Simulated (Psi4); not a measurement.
# [CuH2O2]− ([Cu(OH)2]-): PBE/def2-TZVP

Aim: the vertical ionisation energy of [CuH2O2]− ([Cu(OH)2]-) at PBE/def2-TZVP, from 2 runs. 

The calculation is run with Psi4 1.11.

3 further runs of the same task are left out: 3 set aside as unsound or not needed.

## Step 1: The structure to begin with

The species is [CuH2O2]− (5 atoms), meant as a singlet with charge -1. SMILES: `[OH][Cu-][OH]`. The shape comes from GFN2-xTB, which is rough for such elements, and wasn't checked as a minimum. This is one conformer, not always the lowest.

Bond lengths: Cu1–O2 1.765 Å, Cu1–O4 1.766 Å, O2–H3 0.961 Å, O4–H5 0.961 Å. Angles: O2–Cu1–O4 179.9°, Cu1–O2–H3 103.9°, Cu1–O4–H5 103.9°.

## Step 2: Energy and gradient at PBE/def2-TZVP

Contents of job.dat:

```
memory 1600 MB

molecule {
  -1 1
  Cu
  O 1 1.764653
  H 2 0.961402 1 103.87172
  O 1 1.765505 3 154.85911 2 179.82414
  H 4 0.961257 1 103.87177 3 179.43614
  symmetry c1
}

set {
  basis                def2-TZVP
  puream               true
  e_convergence        1e-09
  d_convergence        1e-08
  scf_type             pk
  dft_radial_points    99
  dft_spherical_points 590
}

E, wfn = gradient("pbe", return_wfn=True)
oeprop(wfn, "LOWDIN_CHARGES", "QUADRUPOLE", "MULLIKEN_CHARGES", title="PBE")
```

Started as:

```sh
$ psi4 job.dat job.out -n 1
```

job.out, shortened:

```text
[...]
  Running in c1 symmetry.
[...]
  Nuclear repulsion =  173.747253596409649
[...]
  Multiplicity = 1
[...]
  Nalpha       = 24
  Nbeta        = 24
[...]
    Number of basis functions: 119
[...]
   @RKS iter   1: -1788.21697699276297    1.35000e+00   3.78557e-02 ADIIS/DIIS
[...]
   @RKS iter  14: -1791.92453658492673   -2.04636e-12   4.55795e-09 DIIS
[...]
    Orbital Energies [Eh]
    ---------------------
    Doubly Occupied:
       1A   -321.276373     2A    -38.060285     3A    -33.353976
       4A    -33.348836     5A    -33.346475     6A    -18.491484
       7A    -18.491411     8A     -3.887289     9A     -2.430912
      10A     -2.419219    11A     -2.414510    12A     -0.637100
      13A     -0.629381    14A     -0.187175    15A     -0.162669
      16A     -0.091314    17A     -0.054025    18A     -0.036364
      19A     -0.019855    20A      0.013284    21A      0.014212
      22A      0.022286    23A      0.028925    24A      0.060012
[...]
  @RKS Final Energy: -1791.92453658492673
   => Energetics <=
    Nuclear Repulsion Energy =            173.7472535964096494
    One-Electron Energy =               -2853.2370385518624971
    Two-Electron Energy =                 972.4841090746923555
    DFT Exchange-Correlation Energy =     -84.9188607041662351
    Empirical Dispersion Energy =           0.0000000000000000
    VV10 Nonlocal Energy =                  0.0000000000000000
    Total Energy =                      -1791.9245365849267273
[...]
  -Total Gradient:
     Atom            X                  Y                   Z
    ------   -----------------  -----------------  -----------------
       1       -0.000033413910     0.000046530833     0.000353328943
       2        0.000016795026    -0.010884156338    -0.023898415011
       3        0.000011869119     0.011847604038    -0.004816206357
       4       -0.000152365130     0.010966596572     0.023486340413
       5        0.000156735272    -0.011976611007     0.004875060592
[...]
 Multipole Moments:
 ------------------------------------------------------------------------------------
     Multipole            Electronic (a.u.)      Nuclear  (a.u.)        Total (a.u.)
 ------------------------------------------------------------------------------------
 L = 1.  Multiply by 2.5417464519 to convert [e a0] to [Debye]
 Dipole X            :          0.0013879           -0.0078003           -0.0064124
 Dipole Y            :          0.0040582           -0.0035543            0.0005038
 Dipole Z            :          0.0028802           -0.0022939            0.0005863
 Magnitude           :                                                    0.0064588
 L = 2.  Multiply by 1.3450342976 to convert [e a0^2] to [Debye ang]
 Quadrupole XX       :        -22.7293147            0.0004468          -22.7288680
 Quadrupole XY       :          0.0148224           -0.0306181           -0.0157957
[...]
  Mulliken Charges: (a.u.)
   Center  Symbol    Alpha    Beta     Spin     Total
       1    CU    14.54532 14.54532  0.00000 -0.09064
       2     O     4.36031  4.36031  0.00000 -0.72062
       3     H     0.36705  0.36705  0.00000  0.26590
       4     O     4.36024  4.36024  0.00000 -0.72048
       5     H     0.36708  0.36708  0.00000  0.26584
   Total alpha = 24.00000, Total beta = 24.00000, Total charge = -1.00000
  Lowdin Charges: (a.u.)
   Center  Symbol    Alpha    Beta     Spin     Total
       1    CU    14.63698 14.63698  0.00000 -0.27396
[...]
```

It took 25 s on 1 thread of AMD EPYC 9R45 (Zen 5), shared host; peak memory 0.75 GiB.

## Step 3: Doublet neutral CuH2O2: a single-point energy at UPBE/def2-TZVP

Contents of cuh2o2.py:

```python
import psi4

psi4.set_memory('1600 MB')
psi4.set_num_threads(1)
psi4.core.set_output_file('output.dat', False)

m = psi4.geometry("""
0 2
Cu    -0.000800    -0.001470     0.000570
O      0.031600    -0.008930     1.764910
H     -0.375500     0.827860     2.006460
O     -0.036230     0.006910    -1.764560
H      0.380930    -0.824370    -2.007390
symmetry c1
""")

psi4.set_options({
    'basis': 'def2-TZVP',
    'reference': 'uks',
    'puream': True,
    'e_convergence': 1e-09,
    'd_convergence': 1e-08,
    'scf_type': 'pk',
    'dft_radial_points': 99,
    'dft_spherical_points': 590,
    'maxiter': 200,
})

e_tot, wfn = psi4.energy("pbe", return_wfn=True)
print(f'pbe energy: {e_tot:.10f} Eh')
for k, v in sorted(psi4.core.scalar_variables().items()):
    print(f'{k:45s} {v:18.10f}')
```

Started as:

```sh
$ python cuh2o2.py
```

output.dat, shortened:

```text
[...]
  Running in c1 symmetry.
[...]
  Nuclear repulsion =  173.747220566689919
[...]
  Multiplicity = 2
[...]
  Nalpha       = 24
  Nbeta        = 23
[...]
    Number of basis functions: 119
[...]
   @UKS iter   1: -1788.33873419694783    1.22824e+00   3.74153e-02 DIIS/ADIIS
[...]
   @UKS iter  16: -1791.85038797485799   -1.11413e-11   7.02909e-09 DIIS
[...]
   @S^2 Observed:                7.528681680E-01
[...]
    Orbital Energies [Eh]
    ---------------------
    Alpha Occupied:
       1A   -321.585272     2A    -38.377700     3A    -33.671956
       4A    -33.670794     5A    -33.653477     6A    -18.772197
       7A    -18.772138     8A     -4.206954     9A     -2.754182
      10A     -2.748890    11A     -2.717160    12A     -0.910469
      13A     -0.902254    14A     -0.453112    15A     -0.421417
      16A     -0.364598    17A     -0.360573    18A     -0.299737
      19A     -0.298255    20A     -0.290989    21A     -0.290814
      22A     -0.272186    23A     -0.251282    24A     -0.249546
    Alpha Virtual:
      25A     -0.050777    26A      0.012670    27A      0.073691
[...]
  @UKS Final Energy: -1791.85038797485799
   => Energetics <=
    Nuclear Repulsion Energy =            173.7472205666899185
    One-Electron Energy =               -2839.6608273438514516
    Two-Electron Energy =                 958.6643961504776144
    DFT Exchange-Correlation Energy =     -84.6011773481740761
    Empirical Dispersion Energy =           0.0000000000000000
    VV10 Nonlocal Energy =                  0.0000000000000000
    Total Energy =                      -1791.8503879748579948
[...]
 Multipole Moments:
 ------------------------------------------------------------------------------------
     Multipole            Electronic (a.u.)      Nuclear  (a.u.)        Total (a.u.)
 ------------------------------------------------------------------------------------
 L = 1.  Multiply by 2.5417464519 to convert [e a0] to [Debye]
 Dipole X            :          0.0010841            0.0053920            0.0064761
 Dipole Y            :         -0.0040027            0.0066387            0.0026361
 Dipole Z            :          0.0022826           -0.0023655           -0.0000830
 Magnitude           :                                                    0.0069926
[...]
```

Standard output:

```text
pbe energy: -1791.8503879749 Eh
CURRENT ENERGY                                  -1791.8503879749
CURRENT REFERENCE ENERGY                        -1791.8503879749
DD SOLVATION ENERGY                                 0.0000000000
DFT FUNCTIONAL TOTAL ENERGY                     -1791.8503879749
DFT TOTAL ENERGY                                -1791.8503879749
DFT VV10 ENERGY                                     0.0000000000
DFT XC ENERGY                                     -84.6011773482
GRID ELECTRONS ALPHA                               23.9999999929
GRID ELECTRONS BETA                                23.0000000365
GRID ELECTRONS TOTAL                               47.0000000294
NUCLEAR REPULSION ENERGY                          173.7472205667
ONE-ELECTRON ENERGY                             -2839.6608273439
PCM POLARIZATION ENERGY                             0.0000000000
PE ENERGY                                           0.0000000000
SCF ITERATION ENERGY                            -1791.8503879749
SCF ITERATIONS                                     16.0000000000
SCF TOTAL ENERGY                                -1791.8503879749
TWO-ELECTRON ENERGY                               958.6643961505
XC GRID RADIAL POINTS                              99.0000000000
XC GRID SPHERICAL POINTS                          590.0000000000
XC GRID TOTAL POINTS                           281432.0000000000
```

Run time: 26 s. Hardware: 1 thread of AMD EPYC 9R45 (Zen 5), shared host; peak memory 0.75 GiB.

## Step 4: Outcome

At PBE/def2-TZVP:

| quantity | value |
| --- | --- |
| singlet [CuH2O2]−: total energy | -1791.92454 Eh |
| singlet [CuH2O2]−: HOMO energy | 1.63 eV |
| singlet [CuH2O2]−: LUMO energy | 4.19 eV |
| singlet [CuH2O2]−: HOMO–LUMO gap (to an unbound level, set by the basis) | 2.56 eV |
| singlet [CuH2O2]−: largest force on an atom | 1.350 eV/Å |
| doublet neutral CuH2O2: total energy | -1791.85039 Eh |
| doublet neutral CuH2O2: dipole moment | 0.02 D |
| doublet neutral CuH2O2: HOMO energy (highest over α and β) | -6.60 eV |
| doublet neutral CuH2O2: LUMO energy (lowest over α and β) | -5.72 eV |
| doublet neutral CuH2O2: ⟨S²⟩ | 0.753 |
| vertical detachment energy (to the doublet neutral) | 2.018 eV |

In words: Removing an electron at fixed nuclei costs 2.02 eV (47 kcal/mol). The largest force (singlet [CuH2O2]−) is 1.35 eV/Å: the shape isn't a stationary point for this species at this level. −ε(HOMO) before ionisation, -1.63 eV, is 3.65 eV below this ionisation energy. Mulliken charges (singlet [CuH2O2]−) run from -0.72 on O2 to +0.27 on H3. The HOMO (singlet [CuH2O2]−) lies at positive energy, 1.63 eV, as semi-local functionals often give for anions; only total energies tell whether the electron is bound.
